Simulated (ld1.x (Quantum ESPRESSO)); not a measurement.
# How the scale of all radii shapes a PAW potential for Pd

Aim: generate and test one potential in full, then change the scale of all radii and see what happens to hardness, ghosts and transferability.

Method: ld1.x (Quantum ESPRESSO) 7.5, BP86, scalar-relativistic.

**1. The design**

Typed settings, in words:

- element: palladium (Pd, Z = 46)
- type: PAW
- frozen core: [Ar] 3d10
- valence charge: 18
- reference configuration: 4s2 4p6 4d10 5s0 5p0
- partial waves: 4s (bound): rcut 1.25, rcutus 1.35 bohr; 5s (bound, empty): rcut 1.25, rcutus 1.35 bohr; 4p (bound): rcut 1.60, rcutus 1.90 bohr; 5p (bound, empty): rcut 1.60, rcutus 1.90 bohr; 4d (bound): rcut 1.85, rcutus 2.15 bohr; 4d channel at 0.3 Ry: rcut 1.85, rcutus 2.15 bohr
- local potential: all-electron potential smoothed inside 1.75 bohr (lloc = -1)
- core correction: a·sin(br)/r model core inside 1.10 bohr
- augmentation charge: PSQ, inside the norm-conserving radii

The nodes and maxima of the atom's own shells, from an earlier all-electron run, set the scale for the radii.

All-electron outer shells of the reference configuration (BP86, scalar-relativistic, ld1.x):

```tsv
shell	level (eV)	outermost node (bohr)	outermost maximum (bohr)
3p	-516.35	0.15	0.34
3d	-325.77	–	0.28
4s	-85.50	0.45	0.85
4p	-51.34	0.46	0.91
4d	-4.19	0.45	1.10
5s	-3.45	1.15	2.67
5p	-0.30	1.32	4.19
```

**2. Generation of the first potential**

Pd.in

```
 &input
   title='Pd', zed=46., rel=1, dft='BP', iswitch=3,
   config='[Kr] 4d10 5s0 5p0',
   nld=3, rlderiv=2.35, eminld=-8.0, emaxld=5.0, deld=0.04
 /
 &inputp
   pseudotype=3, lpaw=.true., tm=.true., lloc=-1, rcloc=1.75,
   nlcc=.true., rcore=1.10,
   which_augfun='PSQ', rmatch_augfun_nc=.true.,
   file_pseudopw='Pd.UPF', file_wfcaegen='ae.wfc', file_wfcncgen='nc.wfc', file_beta='beta', file_chi='chi', file_wfcusgen='us.wfc'
 /
6
4S  1  0   2.00   0.00  1.25  1.35  0.0
5S  2  0   0.00   0.00  1.25  1.35  0.0
4P  2  1   6.00   0.00  1.60  1.90  0.0
5P  3  1   0.00   0.00  1.60  1.90  0.0
4D  3  2  10.00   0.00  1.85  2.15  0.0
4D  3  2   0.00   0.30  1.85  2.15  0.0
 &test
   configts(1)='4s2 4p6 4d10 5s0 5p0'
 /
```

Run with:

```bash
$ ld1.x < Pd.in > Pd.out
```

Output in Pd.out (without the banner and most projector matrices):

```text
     Program LD1 v.7.5
     --------------------------- All-electron run ----------------------------

     Pd
     scalar relativistic calculation

     atomic number is 46.00
     dft =BP   lsd =0 sic =0 latt =0  beta=0.20 tr2=1.0E-14
     Exchange-correlation= BP
                           (   1   1   1   1   0   0   0)
     mesh =1235 r(mesh) =  99.12271 a.u. xmin = -7.00 dx = 0.01250
     1 Ry =  13.60569312 eV, c = 137.03599908

     n l     nl                  e(Ry)          e(Ha)          e(eV)
     1 0     1S 1( 2.00)     -1776.5665      -888.2833    -24171.4191
     2 0     2S 1( 2.00)      -259.3843      -129.6921     -3529.1026
     2 1     2P 1( 6.00)      -232.5533      -116.2767     -3164.0492
     3 0     3S 1( 2.00)       -46.7697       -23.3849      -636.3348
     3 1     3P 1( 6.00)       -37.9511       -18.9756      -516.3516
     4 0     4S 1( 2.00)        -6.2838        -3.1419       -85.4952
     4 1     4P 1( 6.00)        -3.7731        -1.8866       -51.3358
     3 2     3D 1(10.00)       -23.9433       -11.9717      -325.7653
     4 2     4D 1(10.00)        -0.3076        -0.1538        -4.1845
     5 0     5S 1( 0.00)        -0.2538        -0.1269        -3.4530
     5 1     5P 1( 0.00)        -0.0224        -0.0112        -0.3047

     final scf error:  8.6E-15 reached in  28 iterations

     Etot =  -10093.780115 Ry,   -5046.890057 Ha, -137332.874689 eV

     Ekin =   10469.772370 Ry,    5234.886185 Ha,  142448.509930 eV
     Encl =  -24388.919830 Ry,  -12194.459915 Ha, -331828.158806 eV
     Eh   =    4115.202227 Ry,    2057.601114 Ha,   55990.178643 eV
     Exc  =    -289.834882 Ry,    -144.917441 Ha,   -3943.404457 eV

     normalization and overlap integrals

     s(1S/1S) =  1.000000  <r> =   0.0318  <r2> =    0.0014  r(max) =   0.0207
     s(2S/2S) =  1.000000  <r> =   0.1383  <r2> =    0.0226  r(max) =   0.1175
     s(2P/2P) =  1.000000  <r> =   0.1206  <r2> =    0.0178  r(max) =   0.0938
     s(3S/3S) =  1.000000  <r> =   0.3793  <r2> =    0.1646  r(max) =   0.3401
     s(3P/3P) =  1.000000  <r> =   0.3787  <r2> =    0.1666  r(max) =   0.3358
     s(4S/4S) =  1.000000  <r> =   0.9463  <r2> =    1.0161  r(max) =   0.8469
     s(4P/4P) =  1.000000  <r> =   1.0440  <r2> =    1.2526  r(max) =   0.9129
     s(3D/3D) =  1.000000  <r> =   0.3577  <r2> =    0.1526  r(max) =   0.2819
     s(4D/4D) =  1.000000  <r> =   1.5896  <r2> =    3.2428  r(max) =   1.1012
     s(5S/5S) =  1.000000  <r> =   3.3777  <r2> =   13.3661  r(max) =   2.6748
     s(5P/5P) =  1.000000  <r> =   6.6249  <r2> =   56.4310  r(max) =   4.1949

     ------------------------ End of All-electron run ------------------------

     --------------------- Generating PAW atomic setup --------------------

      Generating local potential from pseudized AE potential:
      Matching radius rcloc =   1.7500

      Local pseudo, rcloc= 1.771 Estimated cut-off energy=     8.13 Ry

      Computing core charge for nlcc:

       r > 1.10 : true rho core
       r < 1.10 : rho core = a sin(br)/r    a=   0.39  b=   2.62

      Integrated core pseudo-charge :   0.18
      Wfc-us  4S rcutus= 1.345  Estimated cut-off energy=    29.36 Ry
      Wfc-us  5S rcutus= 1.345  Estimated cut-off energy=    55.78 Ry
      Wfc-us  4P rcutus= 1.909  Estimated cut-off energy=    23.92 Ry
      Wfc-us  5P rcutus= 1.909  Estimated cut-off energy=    44.73 Ry
      Wfc-us  4D rcutus= 2.163  Estimated cut-off energy=    25.00 Ry
      Wfc-us  4D rcutus= 2.163  Estimated cut-off energy=    33.65 Ry

     Required augmentation: PSQ   radius:    2.150000

     Q pseudized with Bessel functions
     Expected ecutrho=     229.0000 due to l1=  0   l2=  2

     Estimated PAW energy = -513.756046 Ryd

     The PAW screened D coefficients
     4.79686     1.36046     0.00000     0.00000     0.00000     0.00000
     1.36046     0.34104     0.00000     0.00000     0.00000     0.00000
     0.00000     0.00000    -2.49306     0.16096     0.00000     0.00000
     0.00000     0.00000     0.16096    -0.09654     0.00000     0.00000
     0.00000     0.00000     0.00000     0.00000    -0.67213    -0.35913
     0.00000     0.00000     0.00000     0.00000    -0.35913    -0.20021

     The PAW descreened D coefficients (US)
    -3.08562    -0.96868     0.00000     0.00000     0.00000     0.00000
    -0.96868    -0.31437     0.00000     0.00000     0.00000     0.00000
     0.00000     0.00000     1.96808    -0.50039     0.00000     0.00000
     0.00000     0.00000    -0.50039    -0.93644     0.00000     0.00000
     0.00000     0.00000     0.00000     0.00000     2.50943     1.79286
     0.00000     0.00000     0.00000     0.00000     1.79286     1.19038

     ------------------- End of pseudopotential generation -------------------

     [... the all-electron block is printed once more ...]


     Computing logarithmic derivative in   2.34580
     Message from routine run_pseudo:
     Warning: convergence not achieved
     Computing logarithmic derivative in   2.34580
     Computing the partial wave expansion
     R is outside the sphere for l=    0 j= 0.00
     R is outside the sphere for l=    0 j= 0.00
     R is outside the sphere for l=    1 j= 0.00
     R is outside the sphere for l=    1 j= 0.00
     R is outside the sphere for l=    2 j= 0.00
     R is outside the sphere for l=    2 j= 0.00

     ---------------------- Testing the pseudopotential ----------------------

     Pd
     scalar relativistic calculation

     atomic number is 46.00   valence charge is 18.00
     dft = SLA  PZ   B88  P86   lsd =0 sic =0 latt =0  beta=0.20 tr2=1.0E-14
     mesh =1235 r(mesh) =  99.12271 xmin = -7.00 dx = 0.01250

     n l     nl             e AE (Ry)        e PS (Ry)    De AE-PS (Ry)
     1 0     4S   1( 2.00)       -6.28378       -6.28378       -0.00000
     2 1     4P   1( 6.00)       -3.77312       -3.77312        0.00000
     3 2     4D   1(10.00)       -0.30756       -0.30756        0.00000
     2 0     5S   1( 0.00)       -0.25379       -0.25380        0.00000
     3 1     5P   1( 0.00)       -0.02239       -0.02241        0.00001

     eps = 8.7E-13  iter =201

     Etot =  -10093.780115 Ry,   -5046.890057 Ha, -137332.874689 eV
     Etotps =  -513.756042 Ry,    -256.878021 Ha,   -6990.007042 eV

     Ekin =     345.146641 Ry,     172.573320 Ha,    4695.959277 eV
     Encl =    -795.189744 Ry,    -397.594872 Ha,  -10819.107636 eV
     Ehrt =     226.121944 Ry,     113.060972 Ha,    3076.545781 eV
     Ecxc =    -289.834882 Ry,    -144.917441 Ha,   -3943.404464 eV
     (Ecc =      -0.126206 Ry,      -0.063103 Ha,      -1.717114 eV)

     ---------------------- End of pseudopotential test ----------------------
```

It took 7.7 s on 1 thread, shared host. (Generation and the later configuration tests together.)

Partial waves on a coarse radial grid (AE all-electron, PS pseudo):

```csv
r (bohr),5p AE,5p PS,4d AE,4d PS
0.108,0.0319,0.0182,-0.2132,0.0011
0.215,-0.0592,0.0685,-0.4119,0.0086
0.322,-0.0667,0.1408,-0.3100,0.0279
0.430,-0.0108,0.2215,-0.0463,0.0630
0.538,0.0541,0.2941,0.2388,0.1152
0.645,0.1002,0.3443,0.4759,0.1826
0.752,0.1218,0.3640,0.6486,0.2620
0.860,0.1213,0.3500,0.7598,0.3490
0.968,0.1045,0.3054,0.8188,0.4360
1.075,0.0773,0.2393,0.8392,0.5156
1.182,0.0444,0.1620,0.8334,0.5824
1.290,0.0085,0.0835,0.8105,0.6325
1.398,-0.0278,0.0128,0.7772,0.6626
1.505,-0.0629,-0.0453,0.7384,0.6725
1.612,-0.0963,-0.0909,0.6971,0.6644
1.720,-0.1279,-0.1271,0.6549,0.6420
1.828,-0.1573,-0.1573,0.6133,0.6098
1.935,-0.1841,-0.1841,0.5735,0.5732
2.042,-0.2086,-0.2086,0.5357,0.5358
2.150,-0.2312,-0.2312,0.4996,0.4996
2.258,-0.2517,-0.2517,0.4657,0.4657
2.365,-0.2701,-0.2701,0.4343,0.4343
2.472,-0.2867,-0.2867,0.4050,0.4050
2.580,-0.3018,-0.3018,0.3774,0.3774
2.688,-0.3153,-0.3153,0.3518,0.3518
2.795,-0.3272,-0.3272,0.3281,0.3281
```

**3. Testing the new file in other configurations**

Pd.test.in

```
 &input
   title='Pd', zed=46., rel=1, dft='BP', iswitch=2,
   config='[Kr] 4d10 5s0 5p0'
 /
 &test
   file_pseudo='Pd.UPF', nconf=8,
   configts(1)='4s2 4p6 4d10 5s0 5p0',
   configts(2)='4s2 4p6 4d9 5s0 5p0',
   configts(3)='4s2 4p6 4d8 5s0 5p0',
   configts(4)='4s2 4p6 4d7 5s0 5p0',
   configts(5)='4s2 4p6 4d9.5 5s0 5p0',
   configts(6)='4s1 4p6 4d10 5s0 5p0',
   configts(7)='4s2 4p6 4d8 5s1 5p0',
   configts(8)='4s2 4p6 4d9 5s1 5p0'
 /
```

Run with:

```bash
$ ld1.x < Pd.test.in > Pd.test.out
```

Pd.test.out, the pseudopotential blocks, each with the warnings that came before it:

```text
     Warning: convergence not achieved
     ---------------------- Testing the pseudopotential ----------------------

     Pd
     scalar relativistic calculation

     atomic number is 46.00   valence charge is 18.00
     dft =SLA  PZ   B88  P86   lsd =0 sic =0 latt =0  beta=0.20 tr2=1.0E-14
     mesh =1235 r(mesh) =  99.12271 xmin = -7.00 dx = 0.01250

     n l     nl             e AE (Ry)        e PS (Ry)    De AE-PS (Ry)
     1 0     4S   1( 2.00)       -6.28378       -6.28378       -0.00000
     2 1     4P   1( 6.00)       -3.77312       -3.77312        0.00000
     3 2     4D   1(10.00)       -0.30756       -0.30756        0.00000
     2 0     5S   1( 0.00)       -0.25379       -0.25380        0.00000
     3 1     5P   1( 0.00)       -0.02239       -0.02241        0.00001

     eps = 6.9E-12  iter =201

     Etot =  -10093.780115 Ry,   -5046.890057 Ha, -137332.874689 eV
     Etotps =  -513.756042 Ry,    -256.878021 Ha,   -6990.007042 eV

     Ekin =     345.146641 Ry,     172.573320 Ha,    4695.959277 eV
     Encl =    -795.189744 Ry,    -397.594872 Ha,  -10819.107635 eV
     Ehrt =     226.121944 Ry,     113.060972 Ha,    3076.545781 eV
     Ecxc =    -289.834882 Ry,    -144.917441 Ha,   -3943.404464 eV
     (Ecc =      -0.126206 Ry,      -0.063103 Ha,      -1.717114 eV)

     ---------------------- End of pseudopotential test ----------------------

     Warning: convergence not achieved
     ---------------------- Testing the pseudopotential ----------------------

     Pd
     scalar relativistic calculation

     atomic number is 46.00   valence charge is 18.00
     dft =SLA  PZ   B88  P86   lsd =0 sic =0 latt =0  beta=0.20 tr2=1.0E-14
     mesh =1235 r(mesh) =  99.12271 xmin = -7.00 dx = 0.01250

     n l     nl             e AE (Ry)        e PS (Ry)    De AE-PS (Ry)
     1 0     4S   1( 2.00)       -7.11603       -7.11567       -0.00035
     2 1     4P   1( 6.00)       -4.59948       -4.59926       -0.00021
     3 2     4D   1( 9.00)       -1.08282       -1.08249       -0.00034
     2 0     5S   1( 0.00)       -0.81679       -0.81674       -0.00005
     3 1     5P   1( 0.00)       -0.45327       -0.45370        0.00043

     eps = 1.2E-12  iter =201

     Etot =  -10093.100677 Ry,   -5046.550339 Ha, -137323.630471 eV
     Etotps =  -513.076742 Ry,    -256.538371 Ha,   -6980.764701 eV
     dEtot_ae =       0.679437 Ry
     dEtot_ps =       0.679300 Ry,   Delta E=       0.000138 Ry

     Ekin =     344.720685 Ry,     172.360342 Ha,    4690.163850 eV
     Encl =    -780.584685 Ry,    -390.292342 Ha,  -10620.395678 eV
     Ehrt =     211.936757 Ry,     105.968378 Ha,    2883.546474 eV
     Ecxc =    -289.149499 Ry,    -144.574749 Ha,   -3934.079347 eV
     (Ecc =      -0.126206 Ry,      -0.063103 Ha,      -1.717114 eV)

     ---------------------- End of pseudopotential test ----------------------

     Warning: convergence not achieved
     ---------------------- Testing the pseudopotential ----------------------

     Pd
     scalar relativistic calculation

     atomic number is 46.00   valence charge is 18.00
     dft =SLA  PZ   B88  P86   lsd =0 sic =0 latt =0  beta=0.20 tr2=1.0E-14
     mesh =1235 r(mesh) =  99.12271 xmin = -7.00 dx = 0.01250

     n l     nl             e AE (Ry)        e PS (Ry)    De AE-PS (Ry)
     1 0     4S   1( 2.00)       -8.12822       -8.12836        0.00014
     2 1     4P   1( 6.00)       -5.59946       -5.59979        0.00033
     3 2     4D   1( 8.00)       -2.01547       -2.01488       -0.00059
     2 0     5S   1( 0.00)       -1.48704       -1.48670       -0.00034
     3 1     5P   1( 0.00)       -1.02157       -1.02705        0.00548  !

     eps = 1.2E-12  iter =201

     Etot =  -10091.562662 Ry,   -5045.781331 Ha, -137302.704716 eV
     Etotps =  -511.539132 Ry,    -255.769566 Ha,   -6959.844447 eV
     dEtot_ae =       2.217452 Ry
     dEtot_ps =       2.216910 Ry,   Delta E=       0.000542 Ry

     Ekin =     343.140468 Ry,     171.570234 Ha,    4668.663911 eV
     Encl =    -762.166768 Ry,    -381.083384 Ha,  -10369.807150 eV
     Ehrt =     195.705301 Ry,      97.852650 Ha,    2662.706267 eV
     Ecxc =    -288.218133 Ry,    -144.109067 Ha,   -3921.407476 eV
     (Ecc =      -0.126206 Ry,      -0.063103 Ha,      -1.717114 eV)

     ---------------------- End of pseudopotential test ----------------------
```

5 tests gave no usable energy difference (4s2 4p6 4d7 5s0 5p0; 4s2 4p6 4d9.5 5s0 5p0; 4s1 4p6 4d10 5s0 5p0; 4s2 4p6 4d8 5s1 5p0; others); the test run stopped with "negative rho".

The tests as a table, with energies relative to 4s2 4p6 4d10 5s0 5p0. A star marks tests that logged a warning. The frozen-core shift comes from a second all-electron run, not shown, with the core orbitals held at their reference shape; it is that run's ΔE less the relaxed one.

| valence configuration | charge | ΔE all-electron (eV) | error AE − PS (meV) | frozen-core shift (meV) |
| --- | --- | --- | --- | --- |
| 4s2 4p6 4d9 5s0 5p0 * | +1 | 9.244 | +1.9 | -1.3 |
| 4s2 4p6 4d8 5s0 5p0 * | +2 | 30.170 | +7.4 | -3.0 |

**4. Logarithmic derivatives**

Taken from the files of the generation run. The phase is arctan(r·u′/u) with u = r·R, unwrapped, with energies in Ry. A pole is an energy at which the radial function vanishes at the test radius. The pseudo phase is shifted by a multiple of π to meet the all-electron one at the reference energy. Levels narrower than the energy grid can be missing from the poles. Left out: s, p, where the overlap operator is not positive , so their phases aren't trusted. The last column is the largest difference on the grid between −1 and +1 Ry.

| channel | radius (bohr) | reference (Ry) | poles AE | poles PS | window around the reference with phases within 0.05 rad (Ry) | largest difference near zero (rad) |
| --- | --- | --- | --- | --- | --- | --- |
| d | 2.35 | -0.31 | 0.18 | 0.18 | the whole range | 0.000 |

Phases (rad) along the scan:

```csv
E (Ry),d AE,d PS
-8.00,1.422,1.422
-7.52,1.417,1.417
-7.04,1.412,1.412
-6.56,1.406,1.406
-6.08,1.400,1.400
-5.60,1.393,1.393
-5.12,1.385,1.385
-4.64,1.375,1.375
-4.16,1.364,1.364
-3.68,1.350,1.350
-3.20,1.333,1.333
-2.72,1.311,1.311
-2.24,1.280,1.280
-1.76,1.232,1.232
-1.28,1.137,1.137
-0.80,0.834,0.834
-0.32,-0.954,-0.954
0.16,-1.562,-1.562
0.64,-1.711,-1.711
1.12,-1.804,-1.804
1.60,-1.897,-1.897
2.08,-2.023,-2.023
2.56,-2.245,-2.244
3.04,-2.724,-2.720
3.52,-3.547,-3.537
4.00,-4.101,-4.093
4.48,-4.348,-4.343
4.96,-4.476,-4.471
```

**5. Cutoff and ghost test in a Bessel basis**

A separate test, outside the generator: the pseudo-atom's Hamiltonian at the reference potential is diagonalised in spherical Bessel functions j_l(qr) that vanish at 20 bohr, with q² up to the cutoff.

No cutoffs are read. The overlap operator is not positive in s, p (lowest eigenvalue -0.429), so the test is not defined there. The ghost test is not conclusive.

**6. Now with scale of all radii = 0.9**

Pd.in

```
 &input
   title='Pd', zed=46., rel=1, dft='BP', iswitch=3,
   config='[Kr] 4d10 5s0 5p0',
   nld=3, rlderiv=2.10, eminld=-8.0, emaxld=5.0, deld=0.04
 /
 &inputp
   pseudotype=3, lpaw=.true., tm=.true., lloc=-1, rcloc=1.58,
   nlcc=.true., rcore=1.10,
   which_augfun='PSQ', rmatch_augfun_nc=.true.,
   file_pseudopw='Pd.UPF', file_wfcaegen='ae.wfc', file_wfcncgen='nc.wfc', file_beta='beta', file_chi='chi', file_wfcusgen='us.wfc'
 /
6
4S  1  0   2.00   0.00  1.12  1.22  0.0
5S  2  0   0.00   0.00  1.12  1.22  0.0
4P  2  1   6.00   0.00  1.44  1.72  0.0
5P  3  1   0.00   0.00  1.44  1.72  0.0
4D  3  2  10.00   0.00  1.66  1.94  0.0
4D  3  2   0.00   0.30  1.66  1.94  0.0
 &test
   configts(1)='4s2 4p6 4d10 5s0 5p0'
 /
```

Run with:

```bash
$ ld1.x < Pd.in > Pd.out
```

Output in Pd.out (without the banner and most projector matrices):

```text
     Program LD1 v.7.5
     [... all-electron run as in step 2 ...]


     --------------------- Generating PAW atomic setup --------------------

      Generating local potential from pseudized AE potential:
      Matching radius rcloc =   1.5800

      Local pseudo, rcloc= 1.563 Estimated cut-off energy=    10.46 Ry

      Computing core charge for nlcc:

       r > 1.10 : true rho core
       r < 1.10 : rho core = a sin(br)/r    a=   0.39  b=   2.62

      Integrated core pseudo-charge :   0.18
      Wfc-us  4S rcutus= 1.217  Estimated cut-off energy=    34.78 Ry
      Wfc-us  5S rcutus= 1.217  Estimated cut-off energy=    59.11 Ry
      Wfc-us  4P rcutus= 1.727  Estimated cut-off energy=    28.75 Ry
      Wfc-us  5P rcutus= 1.727  Estimated cut-off energy=    53.24 Ry
      Wfc-us  4D rcutus= 1.957  Estimated cut-off energy=    30.35 Ry
      Wfc-us  4D rcutus= 1.957  Estimated cut-off energy=    35.50 Ry

     Required augmentation: PSQ   radius:    1.940000

     Q pseudized with Bessel functions
     Expected ecutrho=     229.1944 due to l1=  0   l2=  2

 %%%%%%%%%%%%%%%%%%%%%%%%%%%%%%%%%%%%%%%%%%%%%%%%%%%%%%%%%%%%%%%%%%%%%%%%%%%%%%
     Error in routine new_paw_hamiltonian (1):
     negative rho
 %%%%%%%%%%%%%%%%%%%%%%%%%%%%%%%%%%%%%%%%%%%%%%%%%%%%%%%%%%%%%%%%%%%%%%%%%%%%%%

     stopping ...
```

Wall time 0.16 s (1 thread, shared host).

This one fails, with the message "new_paw_hamiltonian: negative rho". The reason: the spherical valence density built from the smooth waves and the augmentation charge turned negative at some radius.

[end of part 1 of 2]
